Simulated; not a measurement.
# CaZr3: which structure is lowest, part 3 of 4

2 trial structures of CaZr3 are relaxed, then compared.

DFT PBE, scalar-relativistic, plane waves, PAW.

## 8. Rough relaxation on the coarse mesh (candidate B)

Input file input.yaml:

```yaml
crystal:
  lattice:
    - [4.204528308, 0.0, 0.0]
    - [0.0, 4.204528308, 0.0]
    - [0.0, 0.0, 4.1613116254]
  atoms:
    - { symbol: Ca, position: [0.0, 0.0, 0.0] }
    - { symbol: Zr, position: [0.0, 0.5, 0.5] }
    - { symbol: Zr, position: [0.5, 0.0, 0.5] }
    - { symbol: Zr, position: [0.5, 0.5, 0.0] }
basis:
  ecutwfc: 420
kpoints:
  mp_grid: { grid: [4, 4, 4] }
hamiltonian:
  xc: pbe
scf:
  occupations: { method: gaussian, width: 0.1 }
  lower_state_search: "off"
output:
  forces: true
  stress: true
  eigenvalues: true
relax:
  adjacent_minimum: "off"
  f_tol: 0.04
  max_steps: 70
  cell: { stress_tol: 0.4 }
```

Launch:

```console
$ dft run input.yaml --threads 1 --pin off --max-ram 2560MiB --backend cpu --events-out ev --progress --plain --runs-dir out
```

Log:

```text
Warning: RAYON_NUM_THREADS=1 ignored (pool sized by the plan → 1); use --threads N
Engine: dft, x86_64-unknown-linux-gnu
Pseudopotentials: kind: paw
Pseudopotential: Ca, paw, valence charge 10, recommended cutoff 420 eV (normal), Ca.paw
Pseudopotential: Zr, paw, valence charge 12, recommended cutoff 420 eV (normal), Zr.paw
Functional definition: PBE
  parameter kappa = 0.804
  parameter beta = 0.06672455060314922
  exchange = pbe_x(kappa = kappa, mu = beta*pi^2/3)
  correlation = pbe_c(beta = beta)
Crystal: 4 atoms, lattice volume = 73.564 Å³
Basis set: ecut = 420 eV, 1401 PW (Γ), exchange–correlation on 60×60×60 points (8 copies of the dense FFT grid, shifted against one another)
Bands: 28, of which v1, the nominal top of the filled ones, is band 23 counted from 1 (22 counted from 0)
Symmetry: 16 space group operations
Space group: P4/mmm (ITA 123), of the structure as read, at distance tolerance 4.2e-5 Å
k-points: 18 of 64
Non-local potential: Ca, projectors of the file, l = 0: 3, l = 1: 2, l = 2: 2
Non-local potential: Zr, projectors of the file, l = 0: 3, l = 1: 2, l = 2: 2, l = 3: 2
PAW form: soft (Blöchl's): semilocal exchange-correlation on the pseudo side does not see the compensation charge
PAW one-centre angular grid: Ca, 110 points (default); XC on 64 Gauss nodes
PAW one-centre angular grid: Zr, 590 points (default); XC on 64 Gauss nodes
Initial density: superposition of atomic densities (neutral atoms: chi_scale 0, normalization atom), corrected by the library's trained network
Initial wavefunctions: pseudopotential atomic-orbital guess
Functional: x = pbe(κ = 0.804, μ = 0.2195149727645171), c = pbe(β = 0.06672455060314922)
SCF iter   1: F=—  HF=-14364.788021 eV  |F-HF|=—  |Δ(HF+E_count)|=         —  Δρ=4.78e-3  dr2=2.45e-2  ethr=1.77e-3  ⟨swp⟩=5.1  Hψ=2204  notcnv=0
preconditioner: auto → Resta (q_TF=auto, 2.523 Å⁻¹)  ε∞=30.3  [insulator: Δε(μ)=0.172 eV  Ē_g=2.995 eV  σ=0.100 eV  W_gap=0.70  n_scr=18 (ndim 8)  ℏωp=16.2 eV  f_vac=0.000  D(μ)=2.71/eV (n_scr^D=18)  ε∞_Penn≈30.3]
SCF iter   2: F=—  HF=-14364.787233 eV  |F-HF|=—  |Δ(HF+E_count)|=   7.88e-4  Δρ=2.47e-3  dr2=5.21e-3  ethr=5.33e-5  ⟨swp⟩=1.8  Hψ=688  notcnv=0  defer=2
SCF iter   3: F=—  HF=-14364.786265 eV  |F-HF|=—  |Δ(HF+E_count)|=   9.68e-4  Δρ=6.59e-4  dr2=4.60e-4  ethr=1.13e-5  ⟨swp⟩=2.0  Hψ=583  notcnv=0  defer=2
SCF iter   4: F=—  HF=-14364.786167 eV  |F-HF|=—  |Δ(HF+E_count)|=   9.88e-5  Δρ=1.37e-4  dr2=9.79e-6  ethr=1.00e-6  ⟨swp⟩=2.0  Hψ=599  notcnv=0  defer=2
SCF iter   5: F=—  HF=-14364.786148 eV  |F-HF|=—  |Δ(HF+E_count)|=   1.90e-5  Δρ=2.73e-5  dr2=8.14e-7  ethr=2.13e-8  ⟨swp⟩=2.0  Hψ=907  notcnv=0  defer=2
SCF iter   6: F=—  HF=-14364.786148 eV  |F-HF|=—  |Δ(HF+E_count)|=   4.78e-9  Δρ=1.10e-5  dr2=1.69e-7  ethr=2.17e-10  ⟨swp⟩=6.3  Hψ=2038  notcnv=0
SCF iter   7: F=-14364.786148 eV  HF=-14364.786148 eV  |F-HF|=9.77e-9  |Δ(HF+E_count)|=   1.38e-8  Δρ=3.72e-6  dr2=1.46e-8  ethr=2.17e-10  ⟨swp⟩=3.2  Hψ=1418  notcnv=0
SCF 1 converged in 7 iterations: F = -14364.786148 eV  dr2 = 1.46e-8
relax step   1: F+E_penalty+E_count = -14364.78614755 eV  Δ(F+E_penalty+E_count) = +0.000e0 eV  max|allowed force component| = 7.100e-29 eV/Å  Δτ_max = 0.0000 Å  P = +34.848 GPa  Ω = 73.564 Å³  (7 SCF iters, dr2 threshold 1.00e-7 eV, accepted)
Crystal: 4 atoms, lattice volume = 84.744 Å³
Basis set: ecut = 420 eV, 1703 PW (Γ), exchange–correlation on 60×60×60 points (8 copies of the dense FFT grid, shifted against one another)
Initial density: handed on by an earlier stage of this run
Initial wavefunctions: those handed on with the density
iter 1 solved again at ethr=2.23e-5 eV; its pass at ethr=3.10e-3 eV (dr2=1.03e-2 eV) is discarded
SCF iter   1: F=—  HF=-14366.455943 eV  |F-HF|=—  |Δ(HF+E_count)|=         —  Δρ=4.11e-3  dr2=1.11e-2  ethr=2.23e-5  ⟨swp⟩=2.0  Hψ=2661  notcnv=0
preconditioner: auto → Resta (q_TF=auto, 2.464 Å⁻¹)  ε∞=32.8  [insulator: Δε(μ)=0.133 eV  Ē_g=2.677 eV  σ=0.100 eV  W_gap=0.65  n_scr=18 (ndim 8)  ℏωp=15.1 eV  f_vac=0.000  D(μ)=3.09/eV (n_scr^D=26)  ε∞_Penn≈32.8]
SCF iter   2: F=—  HF=-14366.453740 eV  |F-HF|=—  |Δ(HF+E_count)|=   2.20e-3  Δρ=2.00e-3  dr2=2.51e-3  ethr=2.23e-5  ⟨swp⟩=2.6  Hψ=814  notcnv=0
SCF iter   3: F=—  HF=-14366.453627 eV  |F-HF|=—  |Δ(HF+E_count)|=   1.13e-4  Δρ=2.98e-4  dr2=9.65e-5  ethr=5.46e-6  ⟨swp⟩=2.1  Hψ=906  notcnv=0
SCF iter   4: F=—  HF=-14366.453667 eV  |F-HF|=—  |Δ(HF+E_count)|=   3.96e-5  Δρ=7.04e-5  dr2=8.64e-6  ethr=2.10e-7  ⟨swp⟩=2.0  Hψ=605  notcnv=0
SCF iter   5: F=—  HF=-14366.453666 eV  |F-HF|=—  |Δ(HF+E_count)|=   8.39e-7  Δρ=3.68e-5  dr2=3.08e-6  ethr=1.88e-8  ⟨swp⟩=2.0  Hψ=632  notcnv=0
SCF iter   6: F=-14366.453665 eV  HF=-14366.453665 eV  |F-HF|=6.78e-8  |Δ(HF+E_count)|=   3.76e-7  Δρ=9.86e-6  dr2=1.20e-7  ethr=8.70e-10  ⟨swp⟩=2.8  Hψ=1680  notcnv=0
SCF 2 converged in 6 iterations: F = -14366.453665 eV  dr2 = 1.20e-7
relax step   2: F+E_penalty+E_count = -14366.45366539 eV  Δ(F+E_penalty+E_count) = -1.668e0 eV  max|allowed force component| = 2.052e-29 eV/Å  Δτ_max = 0.0000 Å  P = +14.849 GPa  Ω = 84.744 Å³  energy of the carried Pulay correction = -1.683e-3 eV  (6 SCF iters, dr2 threshold 4.00e-7 eV, accepted)
Crystal: 4 atoms, lattice volume = 95.483 Å³
Basis set: ecut = 420 eV, 1863 PW (Γ), exchange–correlation on 60×60×60 points (8 copies of the dense FFT grid, shifted against one another)
iter 1 solved again at ethr=1.64e-5 eV; its pass at ethr=3.10e-3 eV (dr2=7.54e-3 eV) is discarded
SCF iter   1: F=—  HF=-14367.044656 eV  |F-HF|=—  |Δ(HF+E_count)|=         —  Δρ=2.83e-3  dr2=7.87e-3  ethr=1.64e-5  ⟨swp⟩=1.3  Hψ=2676  notcnv=0
preconditioner: auto → Resta (q_TF=auto, 2.416 Å⁻¹)  ε∞=34.8  [insulator: Δε(μ)=0.299 eV  Ē_g=2.447 eV  σ=0.100 eV  W_gap=0.76  n_scr=26 (ndim 8)  ℏωp=14.2 eV  f_vac=0.000  D(μ)=4.30/eV (n_scr^D=32)  ε∞_Penn≈34.8]
SCF iter   2: F=—  HF=-14367.043405 eV  |F-HF|=—  |Δ(HF+E_count)|=   1.25e-3  Δρ=1.38e-3  dr2=1.47e-3  ethr=1.64e-5  ⟨swp⟩=2.1  Hψ=615  notcnv=0
SCF iter   3: F=—  HF=-14367.043535 eV  |F-HF|=—  |Δ(HF+E_count)|=   1.30e-4  Δρ=2.93e-4  dr2=6.80e-5  ethr=3.19e-6  ⟨swp⟩=2.9  Hψ=992  notcnv=0
SCF iter   4: F=—  HF=-14367.043803 eV  |F-HF|=—  |Δ(HF+E_count)|=   2.68e-4  Δρ=1.28e-4  dr2=4.35e-5  ethr=1.48e-7  ⟨swp⟩=2.0  Hψ=624  notcnv=0
SCF iter   5: F=—  HF=-14367.043799 eV  |F-HF|=—  |Δ(HF+E_count)|=   4.13e-6  Δρ=3.50e-5  dr2=2.08e-6  ethr=9.46e-8  ⟨swp⟩=1.9  Hψ=599  notcnv=0
SCF iter   6: F=-14367.043799 eV  HF=-14367.043799 eV  |F-HF|=1.43e-8  |Δ(HF+E_count)|=   8.32e-8  Δρ=7.12e-6  dr2=5.90e-8  ethr=8.70e-10  ⟨swp⟩=5.0  Hψ=1856  notcnv=0
SCF 3 converged in 6 iterations: F = -14367.043799 eV  dr2 = 5.90e-8
relax step   3: F+E_penalty+E_count = -14367.04379892 eV  Δ(F+E_penalty+E_count) = -5.901e-1 eV  max|allowed force component| = 4.102e-29 eV/Å  Δτ_max = 0.0000 Å  P = +3.676 GPa  Ω = 95.483 Å³  energy of the carried Pulay correction = -3.092e-3 eV  (6 SCF iters, dr2 threshold 4.00e-7 eV, accepted)
Crystal: 4 atoms, lattice volume = 99.632 Å³
Basis set: ecut = 420 eV, 1935 PW (Γ), exchange–correlation on 60×60×60 points (8 copies of the dense FFT grid, shifted against one another)
iter 1 solved again at ethr=2.51e-6 eV; its pass at ethr=3.10e-3 eV (dr2=1.16e-3 eV) is discarded
SCF iter   1: F=—  HF=-14367.096979 eV  |F-HF|=—  |Δ(HF+E_count)|=         —  Δρ=8.43e-4  dr2=1.15e-3  ethr=2.51e-6  ⟨swp⟩=2.2  Hψ=3091  notcnv=0
preconditioner: auto → Resta (q_TF=auto, 2.399 Å⁻¹)  ε∞=35.5  [insulator: Δε(μ)=0.250 eV  Ē_g=2.370 eV  σ=0.100 eV  W_gap=0.76  n_scr=26 (ndim 8)  ℏωp=13.9 eV  f_vac=0.000  D(μ)=4.16/eV (n_scr^D=32)  ε∞_Penn≈35.5]
SCF iter   2: F=—  HF=-14367.096818 eV  |F-HF|=—  |Δ(HF+E_count)|=   1.61e-4  Δρ=4.28e-4  dr2=2.36e-4  ethr=2.49e-6  ⟨swp⟩=2.1  Hψ=591  notcnv=0
SCF iter   3: F=—  HF=-14367.097117 eV  |F-HF|=—  |Δ(HF+E_count)|=   2.99e-4  Δρ=1.12e-4  dr2=1.24e-5  ethr=5.14e-7  ⟨swp⟩=2.1  Hψ=653  notcnv=0
SCF iter   4: F=—  HF=-14367.097121 eV  |F-HF|=—  |Δ(HF+E_count)|=   3.69e-6  Δρ=5.47e-5  dr2=7.67e-6  ethr=2.70e-8  ⟨swp⟩=2.0  Hψ=625  notcnv=0
SCF iter   5: F=-14367.097120 eV  HF=-14367.097120 eV  |F-HF|=8.55e-8  |Δ(HF+E_count)|=   5.22e-7  Δρ=1.22e-5  dr2=2.38e-7  ethr=8.70e-10  ⟨swp⟩=3.2  Hψ=1858  notcnv=0
SCF 4 converged in 5 iterations: F = -14367.097120 eV  dr2 = 2.38e-7
relax step   4: F+E_penalty+E_count = -14367.09712025 eV  Δ(F+E_penalty+E_count) = -5.332e-2 eV  max|allowed force component| = 5.680e-29 eV/Å  Δτ_max = 0.0000 Å  P = +0.556 GPa  Ω = 99.632 Å³  energy of the carried Pulay correction = -3.591e-3 eV  (5 SCF iters, dr2 threshold 4.00e-7 eV, accepted)
Crystal: 4 atoms, lattice volume = 100.411 Å³
iter 1 solved again at ethr=8.84e-8 eV; its pass at ethr=3.10e-3 eV (dr2=4.07e-5 eV) is discarded
SCF iter   1: F=—  HF=-14367.098171 eV  |F-HF|=—  |Δ(HF+E_count)|=         —  Δρ=1.57e-4  dr2=4.33e-5  ethr=8.84e-8  ⟨swp⟩=2.6  Hψ=2685  notcnv=0
preconditioner: auto → Resta (q_TF=auto, 2.395 Å⁻¹)  ε∞=35.6  [insulator: Δε(μ)=0.240 eV  Ē_g=2.356 eV  σ=0.100 eV  W_gap=0.75  n_scr=26 (ndim 8)  ℏωp=13.9 eV  f_vac=0.000  D(μ)=4.13/eV (n_scr^D=32)  ε∞_Penn≈35.6]
SCF iter   2: F=—  HF=-14367.098461 eV  |F-HF|=—  |Δ(HF+E_count)|=   2.89e-4  Δρ=8.26e-5  dr2=9.30e-6  ethr=8.84e-8  ⟨swp⟩=2.1  Hψ=596  notcnv=0
SCF iter   3: F=—  HF=-14367.098461 eV  |F-HF|=—  |Δ(HF+E_count)|=   2.55e-7  Δρ=2.84e-5  dr2=1.36e-6  ethr=2.02e-8  ⟨swp⟩=2.0  Hψ=626  notcnv=0
SCF iter   4: F=-14367.098461 eV  HF=-14367.098461 eV  |F-HF|=1.97e-7  |Δ(HF+E_count)|=   5.61e-8  Δρ=1.33e-5  dr2=3.32e-7  ethr=8.70e-10  ⟨swp⟩=4.7  Hψ=1737  notcnv=0
SCF 5 converged in 4 iterations: F = -14367.098461 eV  dr2 = 3.32e-7
relax step   5: F+E_penalty+E_count = -14367.09846088 eV  Δ(F+E_penalty+E_count) = -1.341e-3 eV  max|allowed force component| = 4.487e-29 eV/Å  Δτ_max = 0.0000 Å  P = +0.027 GPa  Ω = 100.411 Å³  energy of the carried Pulay correction = -3.682e-3 eV  (4 SCF iters, dr2 threshold 4.00e-7 eV, accepted)
Basis set: ecut = 420 eV, 1935 PW (Γ), exchange–correlation on 64×64×64 points (8 copies of the dense FFT grid, shifted against one another)
Initial wavefunctions: pseudopotential atomic-orbital guess (no wavefunctions were taken with the density)
iter 1 solved again at ethr=9.71e-8 eV; its pass at ethr=3.10e-3 eV (dr2=4.47e-5 eV) is discarded
SCF iter   1: F=—  HF=-14367.105864 eV  |F-HF|=—  |Δ(HF+E_count)|=         —  Δρ=3.32e-4  dr2=1.31e-5  ethr=9.71e-8  ⟨swp⟩=3.1  Hψ=3737  notcnv=0
preconditioner: auto → Resta (q_TF=auto, 2.395 Å⁻¹)  ε∞=35.6  [insulator: Δε(μ)=0.239 eV  Ē_g=2.356 eV  σ=0.100 eV  W_gap=0.75  n_scr=26 (ndim 8)  ℏωp=13.9 eV  f_vac=0.000  D(μ)=4.13/eV (n_scr^D=32)  ε∞_Penn≈35.6]
SCF iter   2: F=—  HF=-14367.105892 eV  |F-HF|=—  |Δ(HF+E_count)|=   2.85e-5  Δρ=1.78e-4  dr2=3.69e-6  ethr=2.85e-8  ⟨swp⟩=1.0  Hψ=504  notcnv=0
SCF iter   3: F=—  HF=-14367.105903 eV  |F-HF|=—  |Δ(HF+E_count)|=   1.05e-5  Δρ=1.40e-5  dr2=4.77e-7  ethr=8.03e-9  ⟨swp⟩=3.0  Hψ=941  notcnv=0
SCF iter   4: F=—  HF=-14367.105903 eV  |F-HF|=—  |Δ(HF+E_count)|=   4.22e-8  Δρ=3.51e-6  dr2=1.20e-8  ethr=1.04e-9  ⟨swp⟩=1.9  Hψ=595  notcnv=0
SCF iter   5: F=-14367.105903 eV  HF=-14367.105903 eV  |F-HF|=5.28e-11  |Δ(HF+E_count)|=   2.30e-9  Δρ=1.10e-6  dr2=1.08e-9  ethr=5.57e-12  ⟨swp⟩=4.2  Hψ=1570  notcnv=0
SCF 6 converged in 5 iterations: F = -14367.105903 eV  dr2 = 1.08e-9
relax step   6: F+E_penalty+E_count = -14367.10590295 eV  Δ(F+E_penalty+E_count) = -7.442e-3 eV  max|allowed force component| = 3.809e-29 eV/Å  Δτ_max = 0.0000 Å  P = +0.123 GPa  Ω = 100.411 Å³  stress off target by 1.50e-1 GPa  SCF on the basis re-selected at this cell (its energy is not comparable with the rows above)  (5 SCF iters)
basis re-selected at this cell: Δ(F+E_penalty+E_count) = -7.442e-3 eV, ΔP = +0.095 GPa vs the last step (what re-selecting the basis moved, of the pressure what is left beyond the Pulay correction that the steps carried, after the strain that the cell walked since its last selection, with what the two solves' SCF thresholds leave and, on support functions, any second-order correction that the steps lacked; it is no measure of the basis error at this ecutwfc). The dense FFT grid was sized anew with the basis: this SCF ran on 32×32×32 points, the steps before it on 30×30×30, so part of this shift can come from that change (see relax.cell in the input reference). This SCF's stress stands 1.50e-1 GPa from its target on what of the cell is left free (relax.cell.stress_tol is 4.00e-1 GPa) and its largest allowed force component is 3.81e-29 eV/Å (relax.f_tol is 4.00e-2 eV/Å): within both
SCF converged after 5 iterations
Free energy (F): -14367.105903 eV
Harris-Foulkes:  -14367.105903 eV  (|F-HF|=5.28e-11)
Internal energy: -14367.085251 eV  (E = F + TS)
E sigma→0 (E₀):  -14367.095577 eV
Entropy (-TS):   -0.020652 eV (-5.163 meV/atom)
Fermi energy:    11.861670 eV
--- Per-component energies (eV) ---
  E_band       = -460.204827
  E_kinetic    = 1274.666433
  E_local      = -2686.599090  (includes V_loc(G=0)·N_el)
  E_nonlocal   = 307.517087
  E_hartree    = 846.091139
  E_xc         = -620.113769
  E_vxc        = -741.219150  (∫ρ·V_xc dr)
  E_paw        = -9721.150077  (= ΣΔE_a)
  E_vpaw       = -306.752649  (= ΣTr[D̂ρ^β])
  E_aug_tail   = 0.000067  (compensation charges beyond the density's cutoff)
  E_ewald      = -3767.497040
  E_smearing   = -0.020652  (= −TS)
  E_closure    = 0.000000  (closes the sum)
  Σ components = -14367.105903   (vs F -14367.105903, Δ=0.00e0)
--- Forces (eV/Å), atoms counted from 1 ---
  atom   1  Ca     0.00000000     0.00000000     0.00000000
  atom   2  Zr    -0.00000000    -0.00000000     0.00000000
  atom   3  Zr    -0.00000000     0.00000000     0.00000000
  atom   4  Zr    -0.00000000     0.00000000     0.00000000
  max |Σ_I F_I| component: 2.64e-29 eV/Å
--- Stress (GPa, compression-positive) ---
        0.109152      -0.000000      -0.000000
       -0.000000       0.109152      -0.000000
       -0.000000      -0.000000       0.149910
  P = ⅓ Tr σ = 0.1227 GPa (1.227 kbar)
--- Band table (eV; the first three rows and the last of 18) ---
  k-point 0: bands = ["-37.0248", "-36.9229", "-36.9220", "-28.3112", "-15.2659", "-15.2659", "-15.2658", "-14.9716", "-14.9711", "-14.9711", "-14.7512", "-14.7512", "-14.7507", "-9.4021", "-9.4020", "-9.4020", "6.6512", "9.2494", "9.6120", "9.6128", "10.2612", "10.2629", "10.2629", "13.3077", "13.3077", "13.3141", "14.5329", "14.5329"]
  k-point 1: bands = ["-37.0117", "-36.9350", "-36.9227", "-28.3115", "-15.2240", "-15.2240", "-15.1988", "-14.9868", "-14.9868", "-14.9770", "-14.8274", "-14.7784", "-14.7784", "-9.4200", "-9.4071", "-9.4071", "7.2401", "9.5094", "9.7994", "10.1337", "10.5322", "10.6370", "10.6370", "12.7565", "13.1497", "13.1497", "13.4767", "13.8672"]
  k-point 2: bands = ["-36.9907", "-36.9559", "-36.9226", "-28.3117", "-15.1645", "-15.1645", "-15.0703", "-15.0207", "-15.0207", "-14.9823", "-14.9656", "-14.8051", "-14.8051", "-9.4378", "-9.4123", "-9.4123", "8.4680", "8.9020", "10.2860", "10.9232", "10.9978", "11.4716", "11.4716", "11.9955", "11.9955", "12.0372", "12.9640", "13.3971"]
  k-point 17: bands = ["-36.9562", "-36.9562", "-36.9552", "-28.3106", "-15.3935", "-15.2543", "-15.2543", "-15.2542", "-14.8022", "-14.8007", "-14.8007", "-14.7404", "-14.7389", "-9.4071", "-9.4069", "-9.4069", "9.3945", "9.3945", "9.3949", "9.4761", "12.5131", "12.5189", "12.5189", "12.6831", "12.7972", "12.7974", "12.7974", "13.1799"]
--- Relaxed structure (5 steps of the walk, 5 accepted, 1 SCFs on fresh bases) ---
  F+E_penalty+E_count = -14367.10590295 eV   max|allowed force component| = 3.809e-29 eV/Å   (the final SCF, on the basis selected at the relaxed cell)
  cell:  # Å, volume = 100.4110 Å³
    - [4.649155599177411, -1.2863696681515438e-33, -1.0749943705679568e-33]
    - [-5.133400084172827e-34, 4.649155599177411, -6.129883629924023e-34]
    - [-5.8576743273516855e-34, -6.0668769818999595e-34, 4.645505241442545]
  atoms:
    - { symbol: Ca, position: [-1.7386966699342302e-34, -9.142429982985252e-34, -2.6204131719935067e-34] }
    - { symbol: Zr, position: [7.72809991161312e-35, 0.49999999999999994, 0.5] }
    - { symbol: Zr, position: [0.49999999999999994, 9.153165784902837e-34, 0.5] }
    - { symbol: Zr, position: [0.49999999999999994, 0.49999999999999994, 2.637136088187506e-34] }
```

Wall time 8 s (1 thread of Intel Xeon 6975P-C (Granite Rapids), shared host); peak memory 0.4 GiB.

Relaxation path:

| step | energy from step 1 (eV/cell) | largest force component (eV/Å) | pressure (GPa) | volume (Å³) |
| --- | --- | --- | --- | --- |
| 1 | 0.0000 | 0.0000 | 34.85 | 73.56 |
| 2 | -1.6675 | 0.0000 | 14.85 | 84.74 |
| 3 | -2.2577 | 0.0000 | 3.68 | 95.48 |
| 4 | -2.3110 | 0.0000 | 0.56 | 99.63 |
| 5 | -2.3123 | 0.0000 | 0.03 | 100.41 |
| 6 | -2.3198 | 0.0000 | 0.12 | 100.41 |

Step 1 is the start. Step 6 repeats the geometry before it on a plane-wave basis chosen anew for that cell, so its energy need not be comparable with the rows above.

|  | before | after | change |
| --- | --- | --- | --- |
| a (Å) | 4.205 | 4.649 | +10.6 % |
| b (Å) | 4.205 | 4.649 | +10.6 % |
| c (Å) | 4.161 | 4.646 | +11.6 % |
| volume (Å³/atom) | 18.39 | 25.10 | +36.5 % |
| shortest distance (Å) | 2.958 | 3.286 | +11.1 % |
| space group (0.01 Å) | P4/mmm | Pm-3m | changed |

Forces and stress were held to the start's 16 operations: a distortion of lower symmetry was not tested.

[end of part 3 of 4]
